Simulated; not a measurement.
**BFH5OSi (charge +1): molecular dynamics**

The plan is to follow the molecule's vibrations and see whether its bonds hold. The start is relaxed first. Runs: 150 steps of 0.25 fs at constant energy, with velocities drawn for 300 K; 150 steps of 0.25 fs under a Langevin thermostat at 1000 K. SMILES of the start: [OH2+]B[SiH2]F.

All numbers below are computed with an electronic-structure code (RKS PBE-D4/6-31G).

## Step 1: The structure to begin with

Bond lengths: O1–B2 1.376 Å, B2–Si3 2.015 Å, Si3–F4 1.649 Å, O1–H5 0.974 Å, O1–H6 0.984 Å, B2–H7 1.168 Å, Si3–H8 1.450 Å, Si3–H9 1.450 Å. Angles: O1–B2–Si3 111.1°, O1–B2–H7 116.1°, Si3–B2–H7 132.8°, B2–O1–H5 126.0°, B2–O1–H6 118.1°, H5–O1–H6 115.9°, B2–Si3–F4 91.8°, B2–Si3–H8 117.0°, B2–Si3–H9 116.7°, F4–Si3–H8 105.3°, F4–Si3–H9 105.0°, H8–Si3–H9 116.2°.

As a file:

```xyz
9

O    -0.4234    1.3501   -0.3633
B     0.7031    0.5759   -0.2034
Si    0.2219   -1.2973    0.3628
F    -1.3880   -0.9424    0.3547
H    -0.4422    2.2837   -0.6400
H    -1.2993    0.9340   -0.1936
H     1.7227    1.1041   -0.4152
H     0.5240   -1.6691    1.7311
H     0.3812   -2.3391   -0.6331
```

## Step 2: Preparing the start

input.yaml reads:

```yaml
crystal:
  periodic: [false, false, false]
  atoms:
    - { symbol: O, position_ang: [-0.42341, 1.35014, -0.36332] }
    - { symbol: B, position_ang: [0.70309, 0.57588, -0.20337] }
    - { symbol: Si, position_ang: [0.22192, -1.2973, 0.36275] }
    - { symbol: F, position_ang: [-1.38795, -0.94235, 0.3547] }
    - { symbol: H, position_ang: [-0.44225, 2.28371, -0.64004] }
    - { symbol: H, position_ang: [-1.29925, 0.93399, -0.1936] }
    - { symbol: H, position_ang: [1.72273, 1.10411, -0.41518] }
    - { symbol: H, position_ang: [0.52396, -1.66906, 1.7311] }
    - { symbol: H, position_ang: [0.38116, -2.33911, -0.63305] }
total_charge: 1
basis:
  gaussian: { orbitals: "6-31G" }
hamiltonian:
  xc: pbe
  dispersion: d4
relax:
  f_tol: 0.02
  max_steps: 40
scf:
  lower_state_search: "off"
```

On the command line:

```console
$ dft run input.yaml --threads 1 --pin off --max-ram 2048MiB --backend cpu --events-out ev --progress --plain --runs-dir out
```

Standard output, shortened:

```text
Warning: RAYON_NUM_THREADS=1 ignored (pool sized by the plan → 1); use --threads N
[...]
Functional definition: PBE
[...]
638 factors; integrals over basis functions are off by at most 2.1e-4 eV
[...]
mean field -13379.42168111 eV, -491.6846778831 hartree, gradient 2.7e-6 eV, S^2 0.000000; 0 other end points of the search recorded, 0 dependent functions left out
[...]
reference -13379.42171354 eV, -491.6846790750 hartree; 20, 20 occupied and 30, 30 virtual orbitals, 638 factors
relax step   1: F+E_penalty+E_count = -13379.54219225 eV  Δ(F+E_penalty+E_count) = +0.000e0 eV  max|allowed force component| = 3.453e0 eV/Å  Δτ_max = 0.0000 Å  (14 SCF iters, accepted)
[...]
relax step   3: F+E_penalty+E_count = -13380.12079727 eV  Δ(F+E_penalty+E_count) = -1.509e-1 eV  max|allowed force component| = 8.206e-1 eV/Å  Δτ_max = 0.1424 Å  (19 SCF iters, accepted)
[...]
relax step   5: F+E_penalty+E_count = -13380.19117475 eV  Δ(F+E_penalty+E_count) = -2.630e-2 eV  max|allowed force component| = 4.137e-1 eV/Å  Δτ_max = 0.0602 Å  (18 SCF iters, accepted)
[...]
relax step   7: F+E_penalty+E_count = -13380.20201585 eV  Δ(F+E_penalty+E_count) = -1.965e-3 eV  max|allowed force component| = 5.906e-2 eV/Å  Δτ_max = 0.0100 Å  (19 SCF iters, accepted)
[...]
relax step   8: F+E_penalty+E_count = -13380.20243185 eV  Δ(F+E_penalty+E_count) = -4.160e-4 eV  max|allowed force component| = 3.938e-2 eV/Å  Δτ_max = 0.0060 Å  (14 SCF iters, accepted)
[...]
relax step   9: F+E_penalty+E_count = -13380.20253775 eV  Δ(F+E_penalty+E_count) = -1.059e-4 eV  max|allowed force component| = 1.544e-2 eV/Å  Δτ_max = 0.0025 Å  (13 SCF iters, accepted)
Total energy: -13380.20256980 eV, -491.7133750130 hartree
Atom 0 at    -0.424144     1.308276    -0.351996 Å, force    -0.015435     0.008023     0.000336 eV/Å
Atom 1 at     0.827487     0.602945    -0.221398 Å, force     0.011867    -0.002081    -0.001618 eV/Å
Atom 2 at     0.226050    -1.277447     0.354468 Å, force    -0.003135    -0.005828     0.002094 eV/Å
Atom 3 at    -1.495258    -0.668112     0.279076 Å, force     0.007832    -0.005806     0.001378 eV/Å
Atom 4 at    -0.556973     2.250653    -0.615342 Å, force     0.009645     0.008609    -0.003398 eV/Å
Atom 5 at    -1.257581     0.620594    -0.105472 Å, force    -0.005456    -0.005177     0.000837 eV/Å
Atom 6 at     1.840000     1.181704    -0.446832 Å, force    -0.002579     0.001177     0.000271 eV/Å
Atom 7 at     0.491434    -1.655965     1.781918 Å, force    -0.001432    -0.000255    -0.002138 eV/Å
Atom 8 at     0.348985    -2.362637    -0.674432 Å, force    -0.001306     0.001339     0.002237 eV/Å
Dipole moment:     0.397746     0.730310    -0.233099 e Å
Checks for a lower state left out: stability, starts, cluster_reference, orbital_swaps, neighbouring_geometries, increment
```

It took 9.9 s on 1 thread of Intel Xeon 6975P-C (Granite Rapids), shared host; peak memory 0.16 GiB.

Relaxation path:

| step | energy from step 1 (eV) | largest force component (eV/Å) |
| --- | --- | --- |
| 1 | 0.0000 | 3.4534 |
| 2 | -0.4278 | 1.6692 |
| 3 | -0.5786 | 0.8206 |
| 4 | -0.6227 | 0.4903 |
| 5 | -0.6490 | 0.4137 |
| 6 | -0.6579 | 0.1626 |
| 7 | -0.6598 | 0.0591 |
| 8 | -0.6602 | 0.0394 |
| 9 | -0.6603 | 0.0154 |

Step 1 is the start.

After: Bond lengths: O1–B2 1.443 Å, B2–Si3 2.057 Å, Si3–F4 1.828 Å, O1–H5 0.987 Å, O1–H6 1.108 Å, B2–H7 1.188 Å, Si3–H8 1.500 Å, Si3–H9 1.500 Å. Angles: O1–B2–Si3 102.6°, O1–B2–H7 119.0°, Si3–B2–H7 138.4°, B2–O1–H5 127.4°, B2–O1–H6 109.2°, H5–O1–H6 123.4°, B2–Si3–F4 87.7°, B2–Si3–H8 116.4°, B2–Si3–H9 116.4°, F4–Si3–H8 106.9°, F4–Si3–H9 106.9°, H8–Si3–H9 117.1°.

## Step 3: Run 1

150 steps of 0.25 fs at constant energy, with velocities drawn for 300 K, from the relaxed start. H is given a mass of 2.014 u.

input.yaml reads:

```yaml
crystal:
  periodic: [false, false, false]
  atoms:
    - { symbol: O, position_ang: [-0.424144, 1.308276, -0.351996] }
    - { symbol: B, position_ang: [0.827487, 0.602945, -0.221398] }
    - { symbol: Si, position_ang: [0.22605, -1.277447, 0.354468] }
    - { symbol: F, position_ang: [-1.495258, -0.668112, 0.279076] }
    - { symbol: H, position_ang: [-0.556973, 2.250653, -0.615342] }
    - { symbol: H, position_ang: [-1.257581, 0.620594, -0.105472] }
    - { symbol: H, position_ang: [1.84, 1.181704, -0.446832] }
    - { symbol: H, position_ang: [0.491434, -1.655965, 1.781918] }
    - { symbol: H, position_ang: [0.348985, -2.362637, -0.674432] }
total_charge: 1
basis:
  gaussian: { orbitals: "6-31G" }
hamiltonian:
  xc: pbe
  dispersion: d4
md:
  timestep: 0.25
  n_steps: 150
  ensemble: nve
  temperature: 300.0
  initial_velocities: maxwell_boltzmann
  seed: 195369
  masses: [{ species: H, mass: 2.014 }]
scf:
  lower_state_search: "off"
```

On the command line:

```console
$ dft run input.yaml --threads 1 --pin off --max-ram 2048MiB --backend cpu --events-out ev --progress --plain --runs-dir out
```

Standard output, shortened:

```text
Warning: RAYON_NUM_THREADS=1 ignored (pool sized by the plan → 1); use --threads N
[...]
Functional definition: PBE
[...]
633 factors; integrals over basis functions are off by at most 2.6e-4 eV
[...]
mean field -13380.08113658 eV, -491.7089124245 hartree, gradient 1.8e-6 eV, S^2 0.000000; 0 other end points of the search recorded, 0 dependent functions left out
[...]
reference -13380.08116836 eV, -491.7089135924 hartree; 20, 20 occupied and 30, 30 virtual orbitals, 633 factors
md step     0: t =     0.00 fs  T =   300.0 K  F+E_penalty+E_count = -13380.20254810 eV  E_kin = 0.271446 eV  conserved = -13379.93110211 eV  (14 SCF iters)
[...]
md step    18: t =     4.50 fs  T =   189.8 K  F+E_penalty+E_count = -13380.10273752 eV  E_kin = 0.171697 eV  conserved = -13379.93104024 eV  (13 SCF iters)
[...]
md step    36: t =     9.00 fs  T =   101.4 K  F+E_penalty+E_count = -13380.02278065 eV  E_kin = 0.091737 eV  conserved = -13379.93104338 eV  (12 SCF iters)
[...]
md step    54: t =    13.50 fs  T =    89.0 K  F+E_penalty+E_count = -13380.01159171 eV  E_kin = 0.080547 eV  conserved = -13379.93104438 eV  (12 SCF iters)
[...]
md step    72: t =    18.00 fs  T =   113.3 K  F+E_penalty+E_count = -13380.03359383 eV  E_kin = 0.102545 eV  conserved = -13379.93104906 eV  (13 SCF iters)
md step    73: t =    18.25 fs  T =   114.9 K  F+E_penalty+E_count = -13380.03504288 eV  E_kin = 0.103994 eV  conserved = -13379.93104853 eV  (13 SCF iters)
md step    74: t =    18.50 fs  T =   116.6 K  F+E_penalty+E_count = -13380.03652872 eV  E_kin = 0.105481 eV  conserved = -13379.93104809 eV  (13 SCF iters)
```

## Step 4: The output, continued: dynamics from the start

The log, continued, shortened:

```text
md step    75: t =    18.75 fs  T =   118.3 K  F+E_penalty+E_count = -13380.03805834 eV  E_kin = 0.107011 eV  conserved = -13379.93104760 eV  (13 SCF iters)
[...]
md step    94: t =    23.50 fs  T =   164.2 K  F+E_penalty+E_count = -13380.07961990 eV  E_kin = 0.148562 eV  conserved = -13379.93105797 eV  (13 SCF iters)
[...]
md step   113: t =    28.25 fs  T =   173.4 K  F+E_penalty+E_count = -13380.08798717 eV  E_kin = 0.156940 eV  conserved = -13379.93104730 eV  (13 SCF iters)
[...]
md step   132: t =    33.00 fs  T =   161.3 K  F+E_penalty+E_count = -13380.07698964 eV  E_kin = 0.145924 eV  conserved = -13379.93106519 eV  (13 SCF iters)
[...]
md step   149: t =    37.25 fs  T =   121.9 K  F+E_penalty+E_count = -13380.04134043 eV  E_kin = 0.110307 eV  conserved = -13379.93103337 eV  (13 SCF iters)
[...]
Atom 0 at    -0.409666     1.324134    -0.320094 Å, force    -0.540775    -0.063492     0.072392 eV/Å
Atom 1 at     0.810483     0.613878    -0.288665 Å, force     1.346068    -0.600601     0.604281 eV/Å
Atom 2 at     0.237084    -1.266945     0.370791 Å, force    -0.318903    -0.165553    -0.535370 eV/Å
Atom 3 at    -1.514034    -0.683936     0.247921 Å, force     0.377837     0.181636     0.154819 eV/Å
Atom 4 at    -0.674028     2.239329    -0.559561 Å, force     0.325072     0.344768    -0.125594 eV/Å
Atom 5 at    -1.180014     0.590154    -0.008544 Å, force    -0.713025    -0.083331    -0.187300 eV/Å
Atom 6 at     1.928191     1.030527    -0.458396 Å, force    -0.616121     0.281667    -0.243862 eV/Å
Atom 7 at     0.432386    -1.645592     1.804854 Å, force     0.105207     0.020101     0.077348 eV/Å
Atom 8 at     0.358833    -2.361894    -0.664629 Å, force     0.034638     0.084804     0.183287 eV/Å
Dipole moment:     0.397225     0.747926    -0.189356 e Å
Checks for a lower state left out: stability, starts, cluster_reference, orbital_swaps, neighbouring_geometries, increment
```

It took 1.9 min on 1 thread of Intel Xeon 6975P-C (Granite Rapids), shared host; peak memory 0.11 GiB.

## Step 5: The trajectory

The trajectory, every 8 steps (energies from step 0):

| time (fs) | T (K) | potential energy change (meV/atom) | total energy change (meV/atom) |
| --- | --- | --- | --- |
| 0.0 | 300 | 0.0 | 0.00 |
| 2.0 | 272 | 2.9 | 0.00 |
| 4.0 | 207 | 9.4 | 0.01 |
| 6.0 | 146 | 15.5 | 0.01 |
| 8.0 | 111 | 19.0 | 0.01 |
| 10.0 | 94 | 20.7 | 0.01 |
| 12.0 | 87 | 21.4 | 0.01 |
| 14.0 | 91 | 21.0 | 0.01 |
| 16.0 | 101 | 20.0 | 0.01 |
| 18.0 | 113 | 18.8 | 0.01 |
| 20.0 | 128 | 17.3 | 0.01 |
| 22.0 | 147 | 15.3 | 0.01 |
| 24.0 | 169 | 13.2 | 0.00 |
| 26.0 | 179 | 12.2 | 0.00 |
| 28.0 | 174 | 12.6 | 0.01 |
| 30.0 | 169 | 13.1 | 0.01 |
| 32.0 | 167 | 13.4 | 0.00 |
| 34.0 | 152 | 14.9 | 0.00 |
| 36.0 | 130 | 17.1 | 0.01 |
| 37.5 | 121 | 18.0 | 0.01 |

time (fs), T (K) and a bar:
```
      0.0        300 ##############################
      1.8        278 ###########################
      3.2        233 ####################
      5.0        174 ############
      6.5        135 #######
      8.2        108 ###
      9.8         96 #
     11.5         88 
     13.0         88 
     14.8         94 #
     16.2        103 ##
     18.0        113 ####
     19.5        124 #####
     21.2        139 #######
     22.8        156 ##########
     24.5        173 ############
     26.0        179 #############
     27.8        175 ############
     29.2        171 ############
     31.0        169 ###########
     32.5        164 ###########
     34.2        149 #########
     35.8        133 ######
     37.5        121 #####
```

## Step 6: Snapshots as a file

Extended XYZ, with forces in eV/Å:

```xyz
9
time_fs=4.8 T=182 dE=0.1072
O    -0.396    1.281   -0.326   -2.012    1.038   -0.540
B     0.811    0.610   -0.207    1.794   -0.179   -0.375
Si    0.223   -1.268    0.348    0.212   -0.103    0.492
F    -1.499   -0.667    0.276   -0.142    0.031   -0.131
H    -0.524    2.205   -0.665    0.058   -0.103    0.160
H    -1.282    0.593   -0.148    0.354   -0.009    0.308
H     1.786    1.253   -0.538   -0.235   -0.540    0.365
H     0.484   -1.629    1.787   -0.040   -0.007   -0.121
H     0.343   -2.359   -0.658    0.011   -0.128   -0.157
9
time_fs=9.5 T=98 dE=0.1832
O    -0.392    1.266   -0.306   -1.793    0.701   -0.565
B     0.826    0.613   -0.200    0.941   -0.603   -0.330
Si    0.222   -1.259    0.344    0.334   -0.350    0.438
F    -1.504   -0.665    0.272   -0.088   -0.038   -0.167
H    -0.489    2.158   -0.700   -0.209    0.480    0.029
H    -1.273    0.566   -0.158    0.177    0.093    0.426
H     1.718    1.275   -0.595    0.660   -0.206    0.242
H     0.473   -1.604    1.782   -0.025   -0.071   -0.003
H     0.338   -2.366   -0.655    0.005   -0.005   -0.070
9
time_fs=14.0 T=91 dE=0.1894
O    -0.410    1.261   -0.295    0.008    0.791   -0.683
B     0.858    0.606   -0.200   -0.612   -0.278   -0.328
Si    0.222   -1.253    0.344    0.290   -0.616    0.207
F    -1.510   -0.664    0.266    0.075   -0.218   -0.071
H    -0.474    2.149   -0.727   -0.409    0.062    0.248
H    -1.249    0.549   -0.128   -0.312    0.218    0.270
H     1.713    1.274   -0.625    0.941    0.013    0.123
H     0.461   -1.587    1.776    0.013   -0.132    0.161
H     0.334   -2.374   -0.660    0.005    0.160    0.075
9
time_fs=18.8 T=118 dE=0.1645
O    -0.429    1.266   -0.292    1.217    0.439   -0.524
B     0.881    0.595   -0.206   -0.743    0.744   -0.694
Si    0.225   -1.251    0.345    0.139   -0.613    0.288
F    -1.516   -0.665    0.260    0.182   -0.288    0.060
H    -0.501    2.150   -0.731   -0.393    0.018    0.269
H    -1.253    0.553   -0.069   -0.342    0.231    0.019
H     1.792    1.265   -0.638   -0.107   -0.506    0.453
H     0.448   -1.582    1.786    0.021   -0.121    0.087
H     0.331   -2.367   -0.659    0.026    0.096    0.043
9
time_fs=23.5 T=164 dE=0.1229
O    -0.433    1.277   -0.296    0.998   -0.125   -0.158
B     0.889    0.597   -0.226   -0.965    0.648   -0.439
Si    0.230   -1.254    0.349   -0.006   -0.214    0.469
F    -1.519   -0.669    0.254    0.195   -0.131    0.154
H    -0.567    2.158   -0.709   -0.110    0.323    0.091
H    -1.288    0.580   -0.008    0.286    0.043   -0.227
H     1.867    1.208   -0.607   -0.461   -0.354    0.329
H     0.438   -1.590    1.803    0.015   -0.065   -0.114
H     0.330   -2.351   -0.654    0.048   -0.125   -0.104
9
time_fs=28.0 T=174 dE=0.1137
O    -0.424    1.287   -0.302    0.115    0.538   -0.237
B     0.878    0.609   -0.252   -1.300   -0.256    0.218
Si    0.234   -1.258    0.356   -0.149    0.076    0.223
F    -1.520   -0.675    0.249    0.222    0.047    0.214
H    -0.640    2.188   -0.674    0.369   -0.237    0.248
H    -1.295    0.610    0.028    0.632   -0.252   -0.378
H     1.900    1.123   -0.547    0.017    0.270   -0.094
H     0.430   -1.604    1.810    0.041   -0.038   -0.123
H     0.334   -2.347   -0.658    0.053   -0.148   -0.071
9
time_fs=32.8 T=163 dE=0.1240
O    -0.414    1.304   -0.311   -0.476    0.302    0.007
B     0.845    0.618   -0.275   -0.056   -0.684    0.532
Si    0.236   -1.263    0.365   -0.303   -0.003   -0.338
F    -1.519   -0.680    0.247    0.329    0.149    0.222
H    -0.681    2.205   -0.617    0.463    0.182   -0.018
H    -1.244    0.617    0.028    0.163   -0.331   -0.355
H     1.928    1.057   -0.491   -0.258    0.381   -0.224
H     0.426   -1.623    1.806    0.092   -0.032    0.039
H     0.344   -2.356   -0.668    0.047    0.035    0.134
9
time_fs=37.5 T=121 dE=0.1619
O    -0.410    1.324   -0.320   -0.541   -0.064    0.072
B     0.810    0.614   -0.289    1.346   -0.601    0.604
Si    0.237   -1.267    0.371   -0.319   -0.166   -0.535
F    -1.514   -0.684    0.248    0.378    0.182    0.155
H    -0.674    2.239   -0.560    0.325    0.345   -0.126
H    -1.180    0.590   -0.009   -0.713   -0.083   -0.187
H     1.928    1.030   -0.458   -0.616    0.282   -0.244
H     0.432   -1.646    1.805    0.105    0.020    0.077
H     0.359   -2.362   -0.665    0.035    0.085    0.183
```

On run 1: The temperature starts at 300 K and averages 155 K in the second half, where it ranges from 118 to 179 K. About half is expected from a start at a minimum: kinetic energy passes into potential energy until both shares match. The total energy strays from its start by at most 0.01 meV/atom, under 0.1 % of the mean kinetic energy, which is good for a step of 0.25 fs. No bond forms or breaks.

## Step 7: Run 2

150 steps of 0.25 fs under a Langevin thermostat at 1000 K, starting from the last frame of an earlier run, with new velocities.

input.yaml reads:

```yaml
crystal:
  periodic: [false, false, false]
  atoms:
    - { symbol: O, position_ang: [-0.409666, 1.324134, -0.320094] }
    - { symbol: B, position_ang: [0.810483, 0.613878, -0.288665] }
    - { symbol: Si, position_ang: [0.237084, -1.266945, 0.370791] }
    - { symbol: F, position_ang: [-1.514034, -0.683936, 0.247921] }
    - { symbol: H, position_ang: [-0.674028, 2.239329, -0.559561] }
    - { symbol: H, position_ang: [-1.180014, 0.590154, -0.008544] }
    - { symbol: H, position_ang: [1.928191, 1.030527, -0.458396] }
    - { symbol: H, position_ang: [0.432386, -1.645592, 1.804854] }
    - { symbol: H, position_ang: [0.358833, -2.361894, -0.664629] }
total_charge: 1
basis:
  gaussian: { orbitals: "6-31G" }
hamiltonian:
  xc: pbe
  dispersion: d4
md:
  timestep: 0.25
  n_steps: 150
  ensemble: nvt_langevin
  temperature: 1000.0
  initial_velocities: maxwell_boltzmann
  seed: 443359
  friction: 0.005
scf:
  lower_state_search: "off"
```

On the command line:

```console
$ dft run input.yaml --threads 1 --pin off --max-ram 2048MiB --backend cpu --events-out ev --progress --plain --runs-dir out
```

Standard output, shortened:

```text
Warning: RAYON_NUM_THREADS=1 ignored (pool sized by the plan → 1); use --threads N
[...]
Functional definition: PBE
[...]
634 factors; integrals over basis functions are off by at most 2.4e-4 eV
[...]
mean field -13379.91895786 eV, -491.7029524665 hartree, gradient 5.2e-6 eV, S^2 0.000000; 0 other end points of the search recorded, 0 dependent functions left out
[...]
reference -13379.91898967 eV, -491.7029536356 hartree; 20, 20 occupied and 30, 30 virtual orbitals, 634 factors
md step     0: t =     0.00 fs  T =   888.9 K  F+E_penalty+E_count = -13380.04067297 eV  E_kin = 1.034080 eV  (14 SCF iters)
[...]
md step    18: t =     4.50 fs  T =   734.9 K  F+E_penalty+E_count = -13379.84507139 eV  E_kin = 0.854944 eV  (20 SCF iters)
[...]
md step    36: t =     9.00 fs  T =   554.5 K  F+E_penalty+E_count = -13379.54969731 eV  E_kin = 0.645042 eV  (14 SCF iters)
[...]
md step    54: t =    13.50 fs  T =   319.4 K  F+E_penalty+E_count = -13379.40712885 eV  E_kin = 0.371594 eV  (14 SCF iters)
[...]
md step    72: t =    18.00 fs  T =   349.3 K  F+E_penalty+E_count = -13379.44314151 eV  E_kin = 0.406352 eV  (14 SCF iters)
md step    73: t =    18.25 fs  T =   367.0 K  F+E_penalty+E_count = -13379.44987571 eV  E_kin = 0.426922 eV  (14 SCF iters)
md step    74: t =    18.50 fs  T =   369.5 K  F+E_penalty+E_count = -13379.45808597 eV  E_kin = 0.429833 eV  (14 SCF iters)
```

## Step 8: The output, continued: dynamics from the last frame of an earlier run

The log, continued, shortened:

```text
md step    75: t =    18.75 fs  T =   381.6 K  F+E_penalty+E_count = -13379.46706676 eV  E_kin = 0.443975 eV  (13 SCF iters)
[...]
md step    94: t =    23.50 fs  T =   589.5 K  F+E_penalty+E_count = -13379.70198799 eV  E_kin = 0.685746 eV  (14 SCF iters)
[...]
md step   113: t =    28.25 fs  T =   750.0 K  F+E_penalty+E_count = -13379.88960412 eV  E_kin = 0.872452 eV  (14 SCF iters)
[...]
md step   132: t =    33.00 fs  T =   612.2 K  F+E_penalty+E_count = -13379.76634505 eV  E_kin = 0.712185 eV  (14 SCF iters)
[...]
md step   149: t =    37.25 fs  T =   399.0 K  F+E_penalty+E_count = -13379.53231303 eV  E_kin = 0.464172 eV  (14 SCF iters)
[...]
md step   150: t =    37.50 fs  T =   380.1 K  F+E_penalty+E_count = -13379.51716298 eV  E_kin = 0.442179 eV  (14 SCF iters)
Total energy: -13379.51719465 eV, -491.6881879410 hartree
Atom 0 at    -0.558233     1.442589    -0.158062 Å, force     1.173036    -2.248765    -0.025479 eV/Å
Atom 1 at     0.718433     0.718861    -0.254421 Å, force    -0.129870    -0.420500     0.448460 eV/Å
Atom 2 at     0.392805    -1.184129     0.409908 Å, force    -0.320834     0.210877     0.324840 eV/Å
Atom 3 at    -1.458288    -0.860516     0.142378 Å, force     0.501836     1.063978    -0.017903 eV/Å
Atom 4 at    -0.656298     2.418519    -0.210242 Å, force    -0.414864     0.170250    -0.161627 eV/Å
Atom 5 at    -1.377019     0.465641     0.003999 Å, force     0.348732     0.120211    -0.039444 eV/Å
Atom 6 at     1.869167     0.978710    -0.498681 Å, force    -0.616439     1.081144    -0.142049 eV/Å
Atom 7 at     0.539591    -1.257092     1.924699 Å, force    -0.102389    -0.053210    -0.255764 eV/Å
Atom 8 at     0.992700    -2.375770    -0.296868 Å, force    -0.439208     0.076015    -0.131035 eV/Å
Dipole moment:     0.359338     0.707442    -0.086772 e Å
Checks for a lower state left out: stability, starts, cluster_reference, orbital_swaps, neighbouring_geometries, increment
```

Wall time 2.1 min (1 thread of Intel Xeon 6975P-C (Granite Rapids), shared host); peak memory 0.1 GiB.

(Continued in part 2 of 2.)
